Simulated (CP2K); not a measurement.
# PM3 run of SnNH5O (SMILES [NH2][SnH2][OH]), part 2 of 2

CP2K 2026.2.

**3. The distorted shape**

The input, molecule.xyz:

```xyz
8

N     -1.184920     1.078849    -0.692998
Sn     0.510200     0.652149     0.259012
O      0.281160    -1.666390     0.470460
H     -1.134170     1.787219    -1.413108
H     -1.598020     0.252569    -1.107348
H      0.469970     1.357019     1.770102
H      1.975400     0.979389    -0.522818
H      0.909400    -2.122470     1.025270
```

The input, run.inp:

```
&GLOBAL
  PROJECT run
  RUN_TYPE ENERGY
  PRINT_LEVEL MEDIUM
&END GLOBAL
&FORCE_EVAL
  METHOD Quickstep
  &DFT
    ! Quickstep
    &QS
      METHOD PM3
      EPS_DEFAULT 1.0E-10
      &SE
        &COULOMB
          CUTOFF [angstrom] 50
          RC_RANGE [angstrom] 0
        &END COULOMB
        &EXCHANGE
          CUTOFF [angstrom] 50
          RC_RANGE [angstrom] 0
        &END EXCHANGE
      &END SE
    &END QS
    &POISSON
      PERIODIC NONE
      POISSON_SOLVER ANALYTIC
    &END POISSON
    ! self-consistent field
    &SCF
      SCF_GUESS ATOMIC
      EPS_SCF 1.0E-07
      MAX_SCF 150
      &DIAGONALIZATION
        ALGORITHM STANDARD
      &END DIAGONALIZATION
      &MIXING
        METHOD DIRECT_P_MIXING
        ALPHA 0.4
      &END MIXING
    &END SCF
    ! extra output
    &PRINT
      &MOMENTS
        PERIODIC F
        REFERENCE COM
        MAX_MOMENT 1
      &END MOMENTS
      &MO ON
        ENERGIES T
        OCCUPATION_NUMBERS T
        NDIGITS 6
        &EACH
          QS_SCF 0
        &END EACH
        ADD_LAST NUMERIC
      &END MO
      &HIRSHFELD OFF
      &END HIRSHFELD
    &END PRINT
  &END DFT
  &SUBSYS
    ! box in angstrom
    &CELL
      ABC 11.6 11.9 11.2
      PERIODIC NONE
    &END CELL
    &TOPOLOGY
      COORD_FILE_NAME molecule.xyz
      COORD_FILE_FORMAT XYZ
      &CENTER_COORDINATES
      &END CENTER_COORDINATES
    &END TOPOLOGY
  &END SUBSYS
&END FORCE_EVAL
```

On the command line:

```console
$ OMP_NUM_THREADS=1 cp2k.psmp -i run.inp -o run.out
```

The program printed:

```text
CP2K| version string:                                       CP2K version 2026.2
 CP2K| Input file name                                                   run.inp

 GLOBAL| Basis set file name                                           BASIS_SET
 GLOBAL| Potential file name                                           POTENTIAL
 GLOBAL| Coordinate file name                                       molecule.xyz
 GLOBAL| Method name                                                        CP2K
 GLOBAL| Project name                                                        run
 GLOBAL| Run type                                                         ENERGY
 GLOBAL| FFT library                                                       FFTW3
 GLOBAL| Diagonalization library                                       ScaLAPACK
 GLOBAL| Global print level                                               MEDIUM
 GLOBAL| Total number of message passing processes                             1
 GLOBAL| Number of threads for this process                                    1
 GLOBAL| CPU model name                          AMD EPYC 7R43 64-Core Processor

 CELL| Volume [angstrom^3]:                                          1546.048000
 CELL| Vector a [angstrom]:      11.600     0.000     0.000   |a| =    11.600000
 CELL| Vector b [angstrom]:       0.000    11.900     0.000   |b| =    11.900000
 CELL| Vector c [angstrom]:       0.000     0.000    11.200   |c| =    11.200000
 CELL| Angle (b,c), alpha [degree]:                                    90.000000
 CELL| Angle (a,c), beta  [degree]:                                    90.000000
 CELL| Angle (a,b), gamma [degree]:                                    90.000000
 CELL| Numerically orthorhombic:                                             YES
 CELL| Periodicity                                                          NONE

 GENERATE|  Preliminary Number of Bonds generated:                             0
 GENERATE|  Achieved consistency in connectivity generation.

                                   2008 - 2015

 SEMIEMPIRICAL|                             Coulomb Integral cutoff/taper values
 SEMIEMPIRICAL| Cutoff [a.u.]                                             94.486
 SEMIEMPIRICAL| Taper  [a.u.]                                             94.486
 SEMIEMPIRICAL| Range  [a.u.]                                              0.000

 SEMIEMPIRICAL|                            Exchange Integral cutoff/taper values
 SEMIEMPIRICAL| Cutoff [a.u.]                                             94.486
 SEMIEMPIRICAL| Taper  [a.u.]                                             94.486
 SEMIEMPIRICAL| Range  [a.u.]                                              0.000

 ATOMIC KIND INFORMATION

  1. Atomic kind: N                                     Number of atoms:       1

     Orbital Basis Set                                           Nitrogen_STO-6G

       Number of orbital shell sets:                                           2
       Number of orbital shells:                                               2
       Number of primitive Cartesian functions:                               12
       Number of Cartesian basis functions:                                    4
       Number of spherical basis functions:                                    4
       Norm type:                                                              2

     AE Potential information for                                       Nitrogen
       Gaussian exponent of the core charge distribution:               3.555556
       Electronic configuration (s p d ...):                       2   3   0   0

  2. Atomic kind: Sn                                    Number of atoms:       1

     Orbital Basis Set                                                Tin_STO-6G

       Number of orbital shell sets:                                           2
       Number of orbital shells:                                               2
       Number of primitive Cartesian functions:                               12
       Number of Cartesian basis functions:                                    4
       Number of spherical basis functions:                                    4
       Norm type:                                                              2

     AE Potential information for                                            Tin
       Gaussian exponent of the core charge distribution:               1.005986
       Electronic configuration (s p d ...):                       2   2   0   0

  3. Atomic kind: O                                     Number of atoms:       1

     Orbital Basis Set                                             Oxygen_STO-6G

       Number of orbital shell sets:                                           2
       Number of orbital shells:                                               2
       Number of primitive Cartesian functions:                               12
       Number of Cartesian basis functions:                                    4
       Number of spherical basis functions:                                    4
       Norm type:                                                              2

     AE Potential information for                                         Oxygen
       Gaussian exponent of the core charge distribution:               3.753049
       Electronic configuration (s p d ...):                       2   4   0   0

  4. Atomic kind: H                                     Number of atoms:       5

     Orbital Basis Set                                           Hydrogen_STO-6G

       Number of orbital shell sets:                                           1
       Number of orbital shells:                                               1
       Number of primitive Cartesian functions:                                6
       Number of Cartesian basis functions:                                    1
       Number of spherical basis functions:                                    1
       Norm type:                                                              2

     AE Potential information for                                       Hydrogen
       Gaussian exponent of the core charge distribution:              12.500000
       Electronic configuration (s p d ...):                       1   0   0   0

 MOLECULE KIND INFORMATION

 All atoms are their own molecule, skipping detailed information

 TOTAL NUMBERS AND MAXIMUM NUMBERS

  Total number of            - Atomic kinds:                                   4
                             - Atoms:                                          8
                             - Shell sets:                                    11
                             - Shells:                                        11
                             - Primitive Cartesian functions:                 66
                             - Cartesian basis functions:                     17
                             - Spherical basis functions:                     17

  Maximum angular momentum of the orbital basis functions:                     1

 MODULE QUICKSTEP: ATOMIC COORDINATES IN ANGSTROM

   Atom Kind Element         X             Y             Z       Z(eff)     Mass
      1    1 N     7      4.426390      7.196474      4.728505   5.0000  14.0067
      2    2 Sn   50      6.121510      6.769774      5.680515   4.0000 118.7100
      3    3 O     8      5.892470      4.451236      5.891963   6.0000  15.9994
      4    4 H     1      4.477140      7.904845      4.008395   1.0000   1.0079
      5    4 H     1      4.013290      6.370195      4.314155   1.0000   1.0079
      6    4 H     1      6.081280      7.474645      7.191605   1.0000   1.0079
      7    4 H     1      7.586710      7.097015      4.898685   1.0000   1.0079
      8    4 H     1      6.520710      3.995156      6.446773   1.0000   1.0079

 SCF PARAMETERS         Density guess:                                    ATOMIC
                        --------------------------------------------------------
                        max_scf:                                             150
                        max_scf_history:                                       0
                        max_diis:                                              4
                        --------------------------------------------------------
                        eps_scf:                                        1.00E-07
                        eps_scf_history:                                0.00E+00
                        eps_diis:                                       1.00E-01
                        eps_eigval:                                     1.00E-05
                        --------------------------------------------------------
                        level_shift [a.u.]:                             0.000000
                        --------------------------------------------------------
                        Mixing method:                           DIRECT_P_MIXING
                        --------------------------------------------------------
                        No outer SCF

 PW_GRID| Information for grid number                                          1
 PW_GRID| Cutoff [a.u.]                                                      1.0
 PW_GRID| spherical cutoff:                                                   NO
 PW_GRID|   Bounds   1             -4       4                Points:           9
 PW_GRID|   Bounds   2             -6       5                Points:          12
 PW_GRID|   Bounds   3             -4       4                Points:           9
 PW_GRID| Volume element (a.u.^3)   10.73         Volume (a.u.^3)     10433.2492
 PW_GRID| Grid span                                                    FULLSPACE

 POISSON| Solver                                                        ANALYTIC
 POISSON| Periodicity                                                       NONE

 Extrapolation method: initial_guess

 Number of electrons:                                                         20
 Number of occupied orbitals:                                                 10
 Number of molecular orbitals:                                                10

 Number of orbital functions:                                                 17
 Number of independent orbital functions:                                     17

 SCF WAVEFUNCTION OPTIMIZATION

  Step     Update method      Time    Convergence         Total energy    Change
  ------------------------------------------------------------------------------
     1 P_Mix/Diag. 0.40E+00    0.0     0.77780938       -18.5056867181 -1.85E+01
     2 P_Mix/Diag. 0.40E+00    0.0     0.44683551       -19.8013711969 -1.30E+00
     3 P_Mix/Diag. 0.40E+00    0.0     0.30569232       -20.7691776743 -9.68E-01
     4 P_Mix/Diag. 0.40E+00    0.0     0.20132811       -21.4248786274 -6.56E-01
     5 P_Mix/Diag. 0.40E+00    0.0     0.13064786       -21.8475851187 -4.23E-01
     6 P_Mix/Diag. 0.40E+00    0.0     0.08429094       -22.1128248789 -2.65E-01
     7 DIIS/Diag.  0.58E-02    0.0     0.10112586       -22.2767277803 -1.64E-01
     8 P_Mix/Diag. 0.40E+00    0.0     0.00328118       -22.5330851413 -2.56E-01
     9 DIIS/Diag.  0.33E-03    0.0     0.00356364       -22.5330944209 -9.28E-06
    10 DIIS/Diag.  0.61E-03    0.0     0.00251526       -22.5331197877 -2.54E-05
    11 DIIS/Diag.  0.81E-03    0.0     0.00025236       -22.5331138856  5.90E-06
    12 DIIS/Diag.  0.85E-03    0.0     0.00015354       -22.5331126329  1.25E-06
    13 DIIS/Diag.  0.83E-03    0.0     0.00468586       -22.5331133435 -7.11E-07
    14 DIIS/Diag.  0.12E-03    0.0     0.00033114       -22.5331256796 -1.23E-05
    15 DIIS/Diag.  0.22E-04    0.0     0.00008342       -22.5331258613 -1.82E-07
    16 DIIS/Diag.  0.87E-05    0.0     0.00004772       -22.5331258668 -5.50E-09
    17 DIIS/Diag.  0.46E-05    0.0     0.00003012       -22.5331258690 -2.19E-09
    18 DIIS/Diag.  0.20E-05    0.0     0.00001654       -22.5331258694 -4.63E-10
    19 DIIS/Diag.  0.63E-06    0.0     0.00000691       -22.5331258695 -1.11E-10
    20 DIIS/Diag.  0.24E-06    0.0     0.00000044       -22.5331258696 -1.26E-11
    21 DIIS/Diag.  0.21E-06    0.0     0.00000026       -22.5331258696 -3.48E-13
    22 DIIS/Diag.  0.18E-06    0.0     0.00000077       -22.5331258696 -6.04E-14
    23 DIIS/Diag.  0.10E-06    0.0     0.00000046       -22.5331258696 -2.52E-13
    24 DIIS/Diag.  0.12E-06    0.0     0.00000017       -22.5331258696 -4.26E-14
    25 DIIS/Diag.  0.99E-07    0.0     0.00000012       -22.5331258696 -3.55E-14
    26 DIIS/Diag.  0.81E-07    0.0     0.00000010       -22.5331258696 -3.55E-14

  *** SCF run converged in    26 steps ***

  Core-core repulsion energy [eV]:                            877.52624659087621
  Core Hamiltonian energy [eV]:                              -969.25416412622803
  Two-electron integral energy [eV]:                        -1042.85923997871510
  Electronic energy [eV]:                                   -1490.68378411558547

  Total energy [eV]:                                         -613.15753752470926

  Atomic reference energy [eV]:                               613.12090184896647
  Heat of formation [kcal/mol]:                                -0.84483881975720

 MO| EIGENVALUES AND OCCUPATION NUMBERS
 MO|
 MO|  Index      Eigenvalue [a.u.]        Eigenvalue [eV]             Occupation
 MO|      1              -1.235910             -33.630835               2.000000
 MO|      2              -1.034693             -28.155421               2.000000
 MO|      3              -0.609523             -16.585974               2.000000
 MO|      4              -0.591395             -16.092666               2.000000
 MO|      5              -0.557592             -15.172839               2.000000
 MO|      6              -0.503551             -13.702327               2.000000
 MO|      7              -0.471202             -12.822046               2.000000
 MO|      8              -0.426030             -11.592875               2.000000
 MO|      9              -0.415974             -11.319235               2.000000
 MO|     10              -0.366730              -9.979217               2.000000
 MO| Sum:                                                              20.000000
 MO| E(Fermi):           -0.366730 a.u.         -9.979217 eV

 POPULATION ANALYSIS

  # Atom   Element   Kind        Atomic population                    Net charge
       1      N         1                 5.205287                     -0.205287
       2      Sn        2                 3.341382                      0.658618
       3      O         3                 6.497666                     -0.497666
       4      H         4                 0.947340                      0.052660
       5      H         4                 0.935037                      0.064963
       6      H         4                 1.119344                     -0.119344
       7      H         4                 1.140958                     -0.140958
       8      H         4                 0.812987                      0.187013
 # Total charge                          20.000000                     -0.000000

 SE_DIPOLE| Dipole type                                             non-periodic
 SE_DIPOLE| Moment [a.u.]          -0.56209626      -0.63781207       0.27157131
 SE_DIPOLE| Moment [Debye]         -1.42870605      -1.62115643       0.69026536
 SE_DIPOLE| Derivative [a.u.]       0.00000000       0.00000000       0.00000000

 ENERGY| Total FORCE_EVAL ( QS ) energy [hartree]            -22.533125869560486

 MEMORY| Estimated peak process memory [MiB]                                 187

 -------------------------------------------------------------------------------
 ----                             MULTIGRID INFO                            ----
 -------------------------------------------------------------------------------
 total grid count     :          1806              cutoff [a.u.]            1.00

 -------------------------------------------------------------------------------
 -                                                                             -
 -                                T I M I N G                                  -
 -                                                                             -
 -------------------------------------------------------------------------------
 SUBROUTINE                       CALLS  ASD         SELF TIME        TOTAL TIME
                                MAXIMUM       AVERAGE  MAXIMUM  AVERAGE  MAXIMUM
 CP2K                                 1  1.0    0.004    0.004    0.053    0.053
 qs_energies                          1  2.0    0.000    0.000    0.040    0.040
 scf_env_do_scf                       1  3.0    0.000    0.000    0.039    0.039
 scf_env_do_scf_inner_loop           26  4.0    0.001    0.001    0.039    0.039
 qs_scf_new_mos                      26  5.0    0.000    0.000    0.028    0.028
 calculate_dm_sparse                 26  6.0    0.000    0.000    0.014    0.014
 cp_dbcsr_plus_fm_fm_t               26  7.0    0.000    0.000    0.014    0.014
 dbcsr_multiply_generic              26  8.0    0.001    0.001    0.011    0.011
 qs_ks_update_qs_env                 26  5.0    0.000    0.000    0.008    0.008
 rebuild_ks_matrix                   26  6.0    0.000    0.000    0.008    0.008
 build_se_fock_matrix                26  7.0    0.000    0.000    0.007    0.007
 build_fock_matrix_coulomb           26  8.0    0.001    0.001    0.006    0.006
 make_m2s                            52  9.0    0.000    0.000    0.005    0.005
 qs_init_subsys                       1  2.0    0.001    0.001    0.005    0.005
 eigensolver_simple                  26  6.0    0.001    0.001    0.005    0.005
 -------------------------------------------------------------------------------

 -------------------------------------------------------------------------------
```

Run time: 1.1 s. Hardware: 1 thread of AMD EPYC 7R43 (Zen 3), shared host; peak memory 0.18 GiB.

**4. Summary of results**

What follows sums up all 2 parts.

Level: PM3.

```
                                                          quantity           value
                                         first shape: total energy    -22.55903 Eh
                                        first shape: dipole moment          1.84 D
                                          first shape: HOMO energy        -9.82 eV
                                    first shape: heat of formation  -17.1 kcal/mol
                                     distorted shape: total energy    -22.53313 Eh
                                    distorted shape: dipole moment          2.27 D
                                      distorted shape: HOMO energy        -9.98 eV
                                distorted shape: heat of formation   -0.8 kcal/mol
energy change with the Sn2–O3 bond stretched from 1.950 to 2.339 Å        0.705 eV
```

What this shows: With the Sn2–O3 bond stretched from 1.950 to 2.339 Å the energy rises by 0.70 eV (16.3 kcal/mol). The first shape isn't relaxed at this level, so the change isn't measured from a minimum.
